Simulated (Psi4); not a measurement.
# GaF (SMILES [F][Ga]) at MP2/def2-QZVPP (density fitting, density fitting for correlation, sweep point 6)

Aim: the vertical ionisation energy of GaF at MP2/def2-QZVPP (density fitting, density fitting for correlation, sweep point 6), from 2 runs. 

The results are computed with Psi4 1.11.

## (1) The system as given

GaF has 2 atoms, charge 0, and is taken as a singlet. SMILES: `[F][Ga]`. The shape comes from GFN2-xTB, which is rough for such elements, and wasn't checked as a minimum.

Bond lengths: F1–Ga2 1.799 Å.

## (2) A single-point energy at MP2/def2-QZVPP (density fitting, density fitting for correlation, sweep point 6)

File fga.inp:

```
memory 1600 mb

molecule geom {
  0 1
  F      0.000000     0.000000     0.000000
  Ga     0.000000     0.000000     1.799150
  units angstrom
  symmetry c1
}

set {
  reference       rhf
  puream          true
  scf_type        df
  num_frozen_docc 10
}

energy("mp2/def2-QZVPP")
```

Launch:

```sh
$ psi4 -i fga.inp -o fga.out -n 1
```

fga.out:

```text
[...]
  Running in c1 symmetry.
[...]
  Nuclear repulsion =   82.061218784942895
[...]
  Multiplicity = 1
[...]
  Nalpha       = 20
  Nbeta        = 20
[...]
    Number of basis functions: 146
[...]
   @DF-RHF iter   1: -2021.32785147094614   -3.41480e+00   2.25896e-02 ADIIS/DIIS
[...]
   @DF-RHF iter  11: -2022.83480038745734   -3.47882e-11   8.89880e-09 DIIS
[...]
    Orbital Energies [Eh]
    ---------------------
    Doubly Occupied:
       1A   -378.826715     2A    -48.175403     3A    -42.501928
       4A    -42.501928     5A    -42.500211     6A    -26.214830
       7A     -6.404346     8A     -4.494675     9A     -4.494675
      10A     -4.489647    11A     -1.495153    12A     -1.208299
      13A     -1.208299    14A     -1.203424    15A     -1.203424
      16A     -1.199405    17A     -0.631022    18A     -0.576195
      19A     -0.576195    20A     -0.368815
[...]
  @DF-RHF Final Energy: -2022.83480038745734
   => Energetics <=
    Nuclear Repulsion Energy =             82.0612187849428949
    One-Electron Energy =               -2989.2428620401669832
    Two-Electron Energy =                 884.3468428677667816
    Total Energy =                      -2022.8348003874573351
[...]
 Multipole Moments:
 ------------------------------------------------------------------------------------
     Multipole            Electronic (a.u.)      Nuclear  (a.u.)        Total (a.u.)
 ------------------------------------------------------------------------------------
 L = 1.  Multiply by 2.5417464519 to convert [e a0] to [Debye]
 Dipole X            :          0.0000000            0.0000000            0.0000000
 Dipole Y            :          0.0000000            0.0000000            0.0000000
 Dipole Z            :          2.1600974           -1.2134090            0.9466885
 Magnitude           :                                                    0.9466885
[...]
```

Wall time 3.9 s (1 thread of Intel Xeon Platinum 8259CL at 2.50GHz (Skylake/Cascade Lake), shared host); peak memory 0.36 GiB.

## (3) The doublet cation

File calc.in:

```
memory 1600 MB

molecule m {
  1 2
  F      0.000000     0.000000     0.000000
  Ga     0.000000     0.000000     1.799150
  symmetry c1
}

set basis def2-QZVPP
set reference uhf
set puream true
set scf_type df
set num_frozen_docc 10
set maxiter 150

E = energy("mp2")
print_variables()
```

Launch:

```sh
$ psi4 -i calc.in -o calc.out -n 1
```

calc.out:

```text
[...]
  Running in c1 symmetry.
[...]
  Nuclear repulsion =   82.061218784942895
[...]
  Multiplicity = 2
[...]
  Nalpha       = 20
  Nbeta        = 19
[...]
    Number of basis functions: 146
[...]
   @DF-UHF iter   1: -2021.16252042838460   -3.24947e+00   2.18989e-02 ADIIS/DIIS
[...]
   @DF-UHF iter  15: -2022.48929624624043   -3.63798e-12   3.93441e-09 DIIS
[...]
   @S^2 Observed:                7.644174110E-01
[...]
    Orbital Energies [Eh]
    ---------------------
    Alpha Occupied:
       1A   -379.189081     2A    -48.533469     3A    -42.860136
       4A    -42.860136     5A    -42.858112     6A    -26.508076
       7A     -6.764717     8A     -4.854322     9A     -4.854322
      10A     -4.848143    11A     -1.783611    12A     -1.567934
      13A     -1.567934    14A     -1.561023    15A     -1.561023
      16A     -1.553689    17A     -0.927488    18A     -0.851543
      19A     -0.851543    20A     -0.723233
    Alpha Virtual:
      21A     -0.223802    22A     -0.223802    23A     -0.128318
      24A     -0.062015    25A     -0.015383    26A     -0.015383
[...]
  @DF-UHF Final Energy: -2022.48929624624043
   => Energetics <=
    Nuclear Repulsion Energy =             82.0612187849428949
    One-Electron Energy =               -2975.8793561689235503
    Two-Electron Energy =                 871.3288411377402554
    Total Energy =                      -2022.4892962462404284
  UHF NO Occupations:
  HONO-2 :   18  A 1.9998438
  HONO-1 :   19  A 1.9933126
[...]
 Multipole Moments:
 ------------------------------------------------------------------------------------
     Multipole            Electronic (a.u.)      Nuclear  (a.u.)        Total (a.u.)
 ------------------------------------------------------------------------------------
 L = 1.  Multiply by 2.5417464519 to convert [e a0] to [Debye]
 Dipole X            :          0.0000000            0.0000000            0.0000000
 Dipole Y            :         -0.0000000            0.0000000           -0.0000000
 Dipole Z            :          3.0646851           -1.2134090            1.8512761
 Magnitude           :                                                    1.8512761
[...]
```

Run time: 4.5 s. Hardware: 1 thread of Intel Xeon Platinum 8259CL at 2.50GHz (Skylake/Cascade Lake), shared host; peak memory 0.36 GiB.

## (4) Outcome

Level: MP2/def2-QZVPP (density fitting, density fitting for correlation, sweep point 6), 10 core orbitals frozen.

| quantity | value |
| --- | --- |
| singlet GaF: total energy | -2023.56089 Eh |
| singlet GaF: HOMO energy (Hartree–Fock orbitals) | -10.04 eV |
| singlet GaF: LUMO energy (Hartree–Fock orbitals) | 0.85 eV |
| singlet GaF: HOMO–LUMO gap (Hartree–Fock orbitals) | 10.88 eV |
| singlet GaF: correlation energy (10 core orbitals frozen) | -726.1 mEh |
| doublet cation: total energy | -2023.17381 Eh |
| doublet cation: HOMO energy (Hartree–Fock orbitals) (highest over α and β) | -19.68 eV |
| doublet cation: LUMO energy (Hartree–Fock orbitals) (lowest over α and β) | -8.83 eV |
| doublet cation: correlation energy (10 core orbitals frozen) | -684.5 mEh |
| doublet cation: ⟨S²⟩ of the reference determinant | 0.764 |
| vertical ionisation energy (to the doublet cation) | 10.533 eV |

**Reading.** Removing an electron at fixed nuclei costs 10.53 eV (1016 kJ/mol).
